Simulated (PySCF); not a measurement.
# C3N3Sm (Sm(NC)3): the cost of one run

Program: PySCF 2.14.0. Level of theory: PBE0, Sm lcecp-1-SVP with ECP51, N def2-SVP, C def2-SVP; scalar-relativistic core potentials, no spin–orbit coupling. These are calculated values, not measurements.

4 further runs of the same task are left out: 2 for a known fault of the program, 2 that didn't finish.

## 1. Starting geometry

7 atoms, charge 0, spin multiplicity 1.

Bond lengths: Sm1–N2 2.378 Å, Sm1–N4 2.378 Å, Sm1–N6 2.378 Å, N2–C3 1.180 Å, N4–C5 1.180 Å, N6–C7 1.180 Å. Angles: N2–Sm1–N4 120.0°, N2–Sm1–N6 120.0°, N4–Sm1–N6 120.0°, Sm1–N2–C3 180.0°, Sm1–N4–C5 180.0°, Sm1–N6–C7 180.0°.

Geometry (Å):

```xyz
7

Sm    0.0000    0.0000    0.0000
N     2.3785    0.0000    0.0000
C     3.5585    0.0000    0.0000
N    -1.1892    2.0598    0.0000
C    -1.7792    3.0817    0.0000
N    -1.1892   -2.0598    0.0000
C    -1.7792   -3.0817    0.0000
```

Formal oxidation states: Sm +3. Each metal's 5 4f electrons lie in its core potential, so multiplicities, spins and levels count the valence alone.

## 2. SCF at the start, singlet

Contents of run.py (the lines that set the calculation):

```python
mol = gto.M(atom='''
Sm     0.00000     0.00000     0.00000
N      2.37850     0.00000     0.00000
C      3.55850     0.00000     0.00000
N     -1.18920     2.05980     0.00000
C     -1.77920     3.08170     0.00000
N     -1.18920    -2.05980     0.00000
C     -1.77920    -3.08170     0.00000''',
    basis={'Sm': 'lcecp-1-SVP', 'N': 'def2-SVP', 'C': 'def2-SVP'},
    ecp={'Sm': 'lcecp-1-SVP'},
    charge=0, spin=0)
mf = dft.RKS(mol, xc='PBE0')
mf.grids.atom_grid = (50, 194)  # f atoms: unpruned, at least (60, 302)
mf = mf.density_fit()  # fitting sets: Sm AutoAux, N def2-universal-JKFIT, C def2-universal-JKFIT
mf.conv_tol = 1e-08; mf.max_cycle = 55
mf.kernel(dm0)  # dm0: free metal ions and neutral atoms
```

Command:

```console
OMP_NUM_THREADS=2 python run.py
```

What time and memory should one allow on 2 threads of Arm Neoverse N1, shared host?

About 5.2 s, with a peak of 0.6 GiB.
